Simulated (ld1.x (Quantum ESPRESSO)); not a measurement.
# Pseudopotential generation for Hf: PAW, PBEsol

Aim: build the potential from the settings below, then test how well it stands in for the atom: other configurations, scattering, ghost states and the plane-wave cutoff that it needs.

Program: ld1.x (Quantum ESPRESSO) 7.5. Reference atom: PBEsol, scalar-relativistic, spherical and spin-unpolarised. All values are calculated.

### Step 1. Settings

Typed settings, in words:

```
element                 : hafnium (Hf, Z = 72)
type                    : PAW
frozen core             : [Kr] 4d10 4f14
valence charge          : 12
reference configuration : 5s2 5p6 5d2 6s2 6p0
partial waves           : 5s (bound): rcut 1.90, rcutus 2.25 bohr; 6s (bound): rcut 1.90, rcutus 2.25 bohr; 5p (bound): rcut 2.40, rcutus 2.70 bohr; 6p (bound, empty): rcut 2.40, rcutus 2.70 bohr; 5d (bound): rcut 2.95, rcutus 3.30 bohr; 5d channel at 1.55 Ry: rcut 2.95, rcutus 3.30 bohr
local potential         : all-electron potential smoothed inside 2.10 bohr (lloc = -1)
core correction         : not asked for
augmentation charge     : BESSEL, radius 1.90 bohr
```

The outer shells as boxes (Hund's rule for the drawing; the calculation is spin-unpolarised):

```
[Kr] core
4d [↑↓][↑↓][↑↓][↑↓][↑↓]
4f [↑↓][↑↓][↑↓][↑↓][↑↓][↑↓][↑↓]
5s [↑↓]
5p [↑↓][↑↓][↑↓]
5d [↑ ][↑ ][  ][  ][  ]
6s [↑↓]
6p [  ][  ][  ]
```

The nodes and maxima of the atom's own shells, from an earlier all-electron run, set the scale for the radii.

All-electron outer shells of the reference configuration (PBEsol, scalar-relativistic, ld1.x):

```csv
shell,level (eV),outermost node (bohr),outermost maximum (bohr)
4d,-206.51,0.23,0.47
5s,-67.04,0.55,1.01
5p,-35.59,0.60,1.16
4f,-16.86,–,0.45
6s,-5.13,1.37,2.89
5d,-2.71,0.67,1.69
6p,-1.37,1.66,4.05
```

### Step 2. Generating the potential

Hf.in

```
 &input
   title='Hf', zed=72., rel=1, dft='PBESOL', iswitch=3,
   config='[Xe] 4f14 5d2 6s2 6p0',
   nld=3, rlderiv=3.60, eminld=-7.0, emaxld=5.0, deld=0.02
 /
 &inputp
   pseudotype=3, lpaw=.true., tm=.true., lloc=-1, rcloc=2.10,
   nlcc=.false.,
   which_augfun='BESSEL', rmatch_augfun=1.90,
   file_pseudopw='Hf.UPF', file_wfcaegen='ae.wfc', file_wfcncgen='nc.wfc', file_beta='beta', file_chi='chi', file_wfcusgen='us.wfc'
 /
6
5S  1  0   2.00   0.00  1.90  2.25  0.0
6S  2  0   2.00   0.00  1.90  2.25  0.0
5P  2  1   6.00   0.00  2.40  2.70  0.0
6P  3  1   0.00   0.00  2.40  2.70  0.0
5D  3  2   2.00   0.00  2.95  3.30  0.0
5D  3  2   0.00   1.55  2.95  3.30  0.0
 &test
   configts(1)='5s2 5p6 5d2 6s2 6p0'
 /
```

Command:

```
$ ld1.x < Hf.in > Hf.out
```

Output in Hf.out (without the banner and most projector matrices):

```text
     Program LD1 v.7.5
     --------------------------- All-electron run ----------------------------

     Hf
     scalar relativistic calculation

     atomic number is 72.00
     dft =PBESOL   lsd =0 sic =0 latt =0  beta=0.20 tr2=1.0E-14
     Exchange-correlation= PBESOL
                           (   1   4  10   8   0   0   0)
     mesh =1271 r(mesh) =  99.31870 a.u. xmin = -7.00 dx = 0.01250
     1 Ry =  13.60569312 eV, c = 137.03599908

     n l     nl                  e(Ry)          e(Ha)          e(eV)
     1 0     1S 1( 2.00)     -4796.7939     -2398.3969    -65263.7055
     2 0     2S 1( 2.00)      -820.3622      -410.1811    -11161.5962
     2 1     2P 1( 6.00)      -720.3752      -360.1876     -9801.2035
     3 0     3S 1( 2.00)      -186.9045       -93.4523     -2542.9654
     3 1     3P 1( 6.00)      -157.0399       -78.5200     -2136.6369
     4 0     4S 1( 2.00)       -37.6315       -18.8158      -512.0027
     4 1     4P 1( 6.00)       -27.8339       -13.9169      -378.6989
     3 2     3D 1(10.00)      -121.6905       -60.8453     -1655.6841
     5 0     5S 1( 2.00)        -4.9274        -2.4637       -67.0408
     5 1     5P 1( 6.00)        -2.6158        -1.3079       -35.5894
     4 2     4D 1(10.00)       -15.1783        -7.5891      -206.5111
     4 3     4F 1(14.00)        -1.2392        -0.6196       -16.8599
     5 2     5D 1( 2.00)        -0.1995        -0.0997        -2.7141
     6 0     6S 1( 2.00)        -0.3771        -0.1885        -5.1307
     6 1     6P 1( 0.00)        -0.1007        -0.0503        -1.3700

     final scf error:  6.9E-15 reached in  28 iterations

     Etot =  -30147.327533 Ry,  -15073.663767 Ha, -410175.286894 eV

     Ekin =   33034.001472 Ry,   16517.000736 Ha,  449450.486647 eV
     Encl =  -74387.071457 Ry,  -37193.535729 Ha,-1012087.666563 eV
     Eh   =   11811.775690 Ry,    5905.887845 Ha,  160707.395271 eV
     Exc  =    -606.033237 Ry,    -303.016619 Ha,   -8245.502249 eV

     normalization and overlap integrals

     s(1S/1S) =  1.000000  <r> =   0.0190  <r2> =    0.0005  r(max) =   0.0120
     s(2S/2S) =  1.000000  <r> =   0.0804  <r2> =    0.0076  r(max) =   0.0679
     s(2P/2P) =  1.000000  <r> =   0.0717  <r2> =    0.0063  r(max) =   0.0556
     s(3S/3S) =  1.000000  <r> =   0.2087  <r2> =    0.0498  r(max) =   0.1917
     s(3P/3P) =  1.000000  <r> =   0.2086  <r2> =    0.0504  r(max) =   0.1893
     s(4S/4S) =  1.000000  <r> =   0.4683  <r2> =    0.2477  r(max) =   0.4375
     s(4P/4P) =  1.000000  <r> =   0.4978  <r2> =    0.2820  r(max) =   0.4599
     s(3D/3D) =  1.000000  <r> =   0.1890  <r2> =    0.0419  r(max) =   0.1550
     s(5S/5S) =  1.000000  <r> =   1.1347  <r2> =    1.4492  r(max) =   1.0109
     s(5P/5P) =  1.000000  <r> =   1.3424  <r2> =    2.0513  r(max) =   1.1599
     s(4D/4D) =  1.000000  <r> =   0.5353  <r2> =    0.3325  r(max) =   0.4716
     s(4F/4F) =  1.000000  <r> =   0.6774  <r2> =    0.5955  r(max) =   0.4542
     s(5D/5D) =  1.000000  <r> =   2.5039  <r2> =    7.8670  r(max) =   1.6876
     s(6S/6S) =  1.000000  <r> =   3.4362  <r2> =   13.4643  r(max) =   2.8888
     s(6P/6P) =  1.000000  <r> =   5.0709  <r2> =   30.0624  r(max) =   4.0484

     ------------------------ End of All-electron run ------------------------

     --------------------- Generating PAW atomic setup --------------------

      Generating local potential from pseudized AE potential:
      Matching radius rcloc =   2.1000

      Local pseudo, rcloc= 2.113 Estimated cut-off energy=     5.60 Ry

      Computing core charge for PAW:

       r > 0.90 : true rho core
       r < 0.90 : rho core = a sin(br)/r    a=  30.65  b=   2.92

      Integrated core pseudo-charge :  13.61
      Wfc-us  5S rcutus= 2.278  Estimated cut-off energy=    11.22 Ry
      Wfc-us  6S rcutus= 2.278  Estimated cut-off energy=    22.87 Ry
      Wfc-us  5P rcutus= 2.714  Estimated cut-off energy=    12.07 Ry
      Wfc-us  6P rcutus= 2.714  Estimated cut-off energy=    22.65 Ry
      Wfc-us  5D rcutus= 3.315  Estimated cut-off energy=    10.59 Ry
      Wfc-us  5D rcutus= 3.315  Estimated cut-off energy=     9.93 Ry

     Required augmentation: BESSEL   radius:    1.900000
     Suggested rho cutoff for augmentation:  27.15 Ry

     Estimated PAW energy = -686.552610 Ryd

     The PAW screened D coefficients
    -0.48135     2.67785     0.00000     0.00000     0.00000     0.00000
     2.67785     2.10888     0.00000     0.00000     0.00000     0.00000
     0.00000     0.00000    -1.81431     0.61069     0.00000     0.00000
     0.00000     0.00000     0.61069     0.34038     0.00000     0.00000
     0.00000     0.00000     0.00000     0.00000    -0.20160     0.02854
     0.00000     0.00000     0.00000     0.00000     0.02854     0.25555

     The PAW descreened D coefficients (US)
     2.60636     0.66939     0.00000     0.00000     0.00000     0.00000
     0.66939    -0.31956     0.00000     0.00000     0.00000     0.00000
     0.00000     0.00000     4.11271    -1.05221     0.00000     0.00000
     0.00000     0.00000    -1.05221    -2.48239     0.00000     0.00000
     0.00000     0.00000     0.00000     0.00000     3.26968     2.51281
     0.00000     0.00000     0.00000     0.00000     2.51281     1.35861

     ------------------- End of pseudopotential generation -------------------

     [... the all-electron block is printed once more ...]


     Computing logarithmic derivative in   3.59521
     Computing logarithmic derivative in   3.59521
     Computing the partial wave expansion
     R is outside the sphere for l=    0 j= 0.00
     R is outside the sphere for l=    0 j= 0.00
     R is outside the sphere for l=    1 j= 0.00
     R is outside the sphere for l=    1 j= 0.00
     R is outside the sphere for l=    2 j= 0.00
     R is outside the sphere for l=    2 j= 0.00

     ---------------------- Testing the pseudopotential ----------------------

     Hf
     scalar relativistic calculation

     atomic number is 72.00   valence charge is 12.00
     dft = SLA  PW   PSX  PSC   lsd =0 sic =0 latt =0  beta=0.20 tr2=1.0E-14
     mesh =1271 r(mesh) =  99.31870 xmin = -7.00 dx = 0.01250

     n l     nl             e AE (Ry)        e PS (Ry)    De AE-PS (Ry)
     1 0     5S   1( 2.00)       -4.92741       -4.92738       -0.00003
     2 1     5P   1( 6.00)       -2.61577       -2.61575       -0.00002
     3 2     5D   1( 2.00)       -0.19948       -0.19947       -0.00001
     2 0     6S   1( 2.00)       -0.37710       -0.37709       -0.00001
     3 1     6P   1( 0.00)       -0.10069       -0.10068       -0.00001

     eps = 5.9E-15  iter =126

     Etot =  -30147.327533 Ry,  -15073.663767 Ha, -410175.286894 eV
     Etotps =  -686.552543 Ry,    -343.276272 Ha,   -9341.023213 eV

     Ekin =     200.305124 Ry,     100.152562 Ha,    2725.290048 eV
     Encl =    -355.938399 Ry,    -177.969200 Ha,   -4842.788632 eV
     Ehrt =      75.113936 Ry,      37.556968 Ha,    1021.977161 eV
     Ecxc =    -606.033204 Ry,    -303.016602 Ha,   -8245.501791 eV

     ---------------------- End of pseudopotential test ----------------------
```

Wall time 4.9 s (1 thread of Neoverse-V1, shared host). (Generation and the later configuration tests together.)

All-electron and pseudo partial waves u(r) = r·R(r), from the program's wave files:

```
r (bohr)    6p AE    6p PS    5s AE   5s PS
   0.165   0.0735   0.0436   0.3970  0.2466
   0.330  -0.0958   0.1637  -0.5352  0.4728
   0.495  -0.0710   0.3309  -0.2756  0.6606
   0.660   0.0598   0.5047   0.4747  0.7965
   0.825   0.1586   0.6439   0.9564  0.8734
   0.990   0.1959   0.7163   1.1104  0.8908
   1.155   0.1829   0.7065   1.0586  0.8546
   1.320   0.1373   0.6179   0.9124  0.7759
   1.485   0.0741   0.4701   0.7407  0.6691
   1.650   0.0039   0.2924   0.5785  0.5499
   1.815  -0.0669   0.1150   0.4401  0.4325
   1.980  -0.1343  -0.0389   0.3287  0.3278
   2.145  -0.1962  -0.1576   0.2422  0.2422
   2.310  -0.2518  -0.2415   0.1767  0.1767
   2.475  -0.3007  -0.2995   0.1280  0.1280
   2.640  -0.3430  -0.3430   0.0921  0.0921
   2.805  -0.3789  -0.3789   0.0660  0.0660
   2.970  -0.4088  -0.4088   0.0472  0.0472
   3.135  -0.4330  -0.4330   0.0336  0.0336
   3.300  -0.4521  -0.4521   0.0238  0.0238
   3.465  -0.4664  -0.4664   0.0169  0.0169
   3.630  -0.4765  -0.4765   0.0119  0.0119
   3.795  -0.4827  -0.4827   0.0084  0.0084
   3.960  -0.4854  -0.4854   0.0059  0.0059
   4.125  -0.4852  -0.4852   0.0042  0.0042
   4.290  -0.4823  -0.4823   0.0029  0.0029
```

### Step 3. Transferability test

Hf.test.in

```
 &input
   title='Hf', zed=72., rel=1, dft='PBESOL', iswitch=2,
   config='[Xe] 4f14 5d2 6s2 6p0'
 /
 &test
   file_pseudo='Hf.UPF', nconf=8,
   configts(1)='5s2 5p6 5d2 6s2 6p0',
   configts(2)='5s2 5p6 5d2 6s1 6p0',
   configts(3)='5s2 5p6 5d2 6s0 6p0',
   configts(4)='5s2 5p6 5d1 6s0 6p0',
   configts(5)='5s2 5p6 5d2 6s0 6p1',
   configts(6)='5s2 5p6 5d3 6s0 6p0',
   configts(7)='5s2 5p6 5d2 6s1.5 6p0',
   configts(8)='5s2 5p6 5d0 6s0 6p0'
 /
```

Command:

```
$ ld1.x < Hf.test.in > Hf.test.out
```

Hf.test.out, the pseudopotential blocks, each with the warnings that came before it:

```text
     ---------------------- Testing the pseudopotential ----------------------

     Hf
     scalar relativistic calculation

     atomic number is 72.00   valence charge is 12.00
     dft =SLA  PW   PSX  PSC   lsd =0 sic =0 latt =0  beta=0.20 tr2=1.0E-14
     mesh =1271 r(mesh) =  99.31870 xmin = -7.00 dx = 0.01250

     n l     nl             e AE (Ry)        e PS (Ry)    De AE-PS (Ry)
     1 0     5S   1( 2.00)       -4.92741       -4.92738       -0.00003
     2 1     5P   1( 6.00)       -2.61577       -2.61575       -0.00002
     3 2     5D   1( 2.00)       -0.19948       -0.19947       -0.00001
     2 0     6S   1( 2.00)       -0.37710       -0.37709       -0.00001
     3 1     6P   1( 0.00)       -0.10069       -0.10068       -0.00001

     eps = 2.0E-15  iter =192

     Etot =  -30147.327533 Ry,  -15073.663767 Ha, -410175.286894 eV
     Etotps =  -686.552543 Ry,    -343.276272 Ha,   -9341.023213 eV

     Ekin =     200.305124 Ry,     100.152562 Ha,    2725.290052 eV
     Encl =    -355.938400 Ry,    -177.969200 Ha,   -4842.788635 eV
     Ehrt =      75.113936 Ry,      37.556968 Ha,    1021.977161 eV
     Ecxc =    -606.033204 Ry,    -303.016602 Ha,   -8245.501791 eV

     ---------------------- End of pseudopotential test ----------------------

     ---------------------- Testing the pseudopotential ----------------------

     Hf
     [...]
     n l     nl             e AE (Ry)        e PS (Ry)    De AE-PS (Ry)
     1 0     5S   1( 2.00)       -5.43843       -5.43158       -0.00685  !
     2 1     5P   1( 6.00)       -3.12754       -3.12257       -0.00497
     3 2     5D   1( 2.00)       -0.67976       -0.67902       -0.00074
     2 0     6S   1( 1.00)       -0.80898       -0.80945        0.00046
     3 1     6P   1( 0.00)       -0.46543       -0.46937        0.00393

     eps = 6.8E-15  iter = 87

     Etot =  -30146.738930 Ry,  -15073.369465 Ha, -410167.278537 eV
     Etotps =  -685.963530 Ry,    -342.981765 Ha,   -9333.009279 eV
     dEtot_ae =       0.588603 Ry
     dEtot_ps =       0.589013 Ry,   Delta E=      -0.000410 Ry

     [...]
     ---------------------- End of pseudopotential test ----------------------

     Warning: n=1, l=0 expected 0 nodes, found 1
     Warning: n=2, l=1 expected 0 nodes, found 1
     ---------------------- Testing the pseudopotential ----------------------

     Hf
     [...]
     n l     nl             e AE (Ry)        e PS (Ry)    De AE-PS (Ry)
     1 0     5S   1( 2.00)       -6.03507       -6.02001       -0.01505  !
     2 1     5P   1( 6.00)       -3.72237       -3.71096       -0.01141  !
     3 2     5D   1( 2.00)       -1.22693       -1.22554       -0.00139
     2 0     6S   1( 0.00)       -1.27842       -1.28254        0.00412
     3 1     6P   1( 0.00)       -0.87096       -0.89847        0.02751  !

     eps = 9.6E-15  iter = 32

     Etot =  -30145.698005 Ry,  -15072.849003 Ha, -410153.116035 eV
     Etotps =  -684.920934 Ry,    -342.460467 Ha,   -9318.824035 eV
     dEtot_ae =       1.629528 Ry
     dEtot_ps =       1.631609 Ry,   Delta E=      -0.002081 Ry

     [...]
     ---------------------- End of pseudopotential test ----------------------

     BEWARE! Errors in PS-KS equations
     Warning: n=2, l=0 expected 1 nodes, found 2
     Warning: n=3, l=1 expected 1 nodes, found 3
     Warning: n=3, l=2 expected 0 nodes, found 1
     ---------------------- Testing the pseudopotential ----------------------

     Hf
     [...]
     n l     nl             e AE (Ry)        e PS (Ry)    De AE-PS (Ry)
     1 0     5S   1( 2.00)       -6.93224       -6.93224        0.00000
     2 1     5P   1( 6.00)       -4.59757       -4.59757        0.00000
     3 2     5D   1( 1.00)       -1.99168       -2.00403        0.01235  !
     2 0     6S   1( 0.00)       -1.89303       -1.89303        0.00000
     3 1     6P   1( 0.00)       -1.40130       -1.40130        0.00000

     eps = 7.2E-23  iter =  4

     Etot =  -30144.097638 Ry,  -15072.048819 Ha, -410131.341933 eV
     Etotps =  -630.393657 Ry,    -315.196828 Ha,   -8576.942640 eV
     dEtot_ae =       3.229895 Ry
     dEtot_ps =      56.158886 Ry,   Delta E=     -52.928991 Ry

     [...]
     ---------------------- End of pseudopotential test ----------------------

     BEWARE! Errors in PS-KS equations
     ---------------------- Testing the pseudopotential ----------------------

     Hf
     [...]
     n l     nl             e AE (Ry)        e PS (Ry)    De AE-PS (Ry)
     1 0     5S   1( 2.00)       -5.54602       -5.47115       -0.07487  !
     2 1     5P   1( 6.00)       -3.23351       -3.16653       -0.06698  !
     3 2     5D   1( 2.00)       -0.76367       -0.78486        0.02119  !
     2 0     6S   1( 0.00)       -0.86977       -0.86977        0.00000
     3 1     6P   1( 1.00)       -0.52026       -0.55681        0.03654  !

     eps = 6.7E-16  iter = 18

     Etot =  -30146.392382 Ry,  -15073.196191 Ha, -410162.563516 eV
     Etotps =  -619.007728 Ry,    -309.503864 Ha,   -8422.029183 eV
     dEtot_ae =       0.935151 Ry
     dEtot_ps =      67.544815 Ry,   Delta E=     -66.609664 Ry

     [...]
     ---------------------- End of pseudopotential test ----------------------
```

5 tests gave no usable energy difference (5s2 5p6 5d1 6s0 6p0; 5s2 5p6 5d2 6s0 6p1; 5s2 5p6 5d3 6s0 6p0; 5s2 5p6 5d2 6s1.5 6p0; others); the test run stopped with "negative rho".

Energies count from the reference configuration 5s2 5p6 5d2 6s2 6p0; the error is all-electron less pseudo. A star marks tests that logged a warning.

```csv
valence configuration,charge,ΔE all-electron (eV),error AE − PS (meV)
5s2 5p6 5d2 6s1 6p0,+1,8.008,-5.6
5s2 5p6 5d2 6s0 6p0 *,+2,22.171,-28
```

### Step 4. Logarithmic derivatives

Taken from the files of the generation run. The phase is arctan(r·u′/u) with u = r·R, unwrapped, with energies in Ry. A pole is an energy at which the radial function vanishes at the test radius. The pseudo phase is shifted by a multiple of π to meet the all-electron one at the reference energy. Levels narrower than the energy grid can be missing from the poles. Left out: s, p, where the overlap operator is not positive , so their phases aren't trusted. The last column is the largest difference on the grid between −1 and +1 Ry.

```tsv
channel	radius (bohr)	reference (Ry)	poles AE	poles PS	window around the reference with phases within 0.05 rad (Ry)	largest difference near zero (rad)
d	3.60	-0.20	0.03, 3.11	0.03, 3.02	below 3.9	0.004
```

Phases (rad) along the scan:

| E (Ry) | d AE | d PS |
| --- | --- | --- |
| -7.00 | 1.465 | 1.465 |
| -6.48 | 1.461 | 1.461 |
| -5.96 | 1.456 | 1.456 |
| -5.44 | 1.451 | 1.451 |
| -4.92 | 1.444 | 1.444 |
| -4.40 | 1.437 | 1.437 |
| -3.88 | 1.428 | 1.428 |
| -3.36 | 1.417 | 1.417 |
| -2.84 | 1.403 | 1.403 |
| -2.32 | 1.385 | 1.384 |
| -1.80 | 1.357 | 1.356 |
| -1.28 | 1.310 | 1.309 |
| -0.76 | 1.196 | 1.194 |
| -0.24 | -0.614 | -0.614 |
| 0.28 | -1.735 | -1.737 |
| 0.80 | -2.015 | -2.019 |
| 1.32 | -3.215 | -3.218 |
| 1.84 | -4.377 | -4.378 |
| 2.36 | -4.593 | -4.597 |
| 2.88 | -4.684 | -4.693 |
| 3.40 | -4.745 | -4.764 |
| 3.92 | -4.803 | -4.849 |
| 4.44 | -4.886 | -5.051 |
| 4.96 | -5.083 | -6.666 |

### Step 5. Plane-wave convergence, by spherical Bessel functions

This step uses the generator's waves and projectors in a separate script. Basis: spherical Bessel functions vanishing at 20 bohr, q² up to the cutoff; potential fixed at the reference.

No cutoffs are read. The overlap operator is not positive in s, p (lowest eigenvalue -3.338), so the test is not defined there. The ghost test is not conclusive.

### Step 6. Outcome

| quantity | value |
| --- | --- |
| cutoffs | not determined |
| bound ghosts | not determined |
| largest test error (AE − PS) | -28 meV, for 5s2 5p6 5d2 6s0 6p0 (one of 3 tests with a warning) (5 tests unsolved) |
| largest phase difference near zero energy, channels read | 0.004 rad |
| lowest eigenvalue of the overlap (Bessel basis) | -3.338 (p) |

**Reading.** The overlap operator is not positive definite in s, p, so a plane-wave run would break down once the basis is large enough. By total energies transferability is fair where solved: the largest error is 28 meV on 22.2 eV, for 5s2 5p6 5d2 6s0 6p0. The test run broke off, so the later configurations were never tried; the verdict rests on few tests. No cutoffs are read. Ghosts could not be judged. Near zero energy the phases of the channels with partial waves that could be evaluated agree within 0.004 rad. Note that the frozen 4f shell (-17 eV) lies no deeper than the valence 5s shell (-67 eV). All of this concerns the isolated atom, not yet a solid.
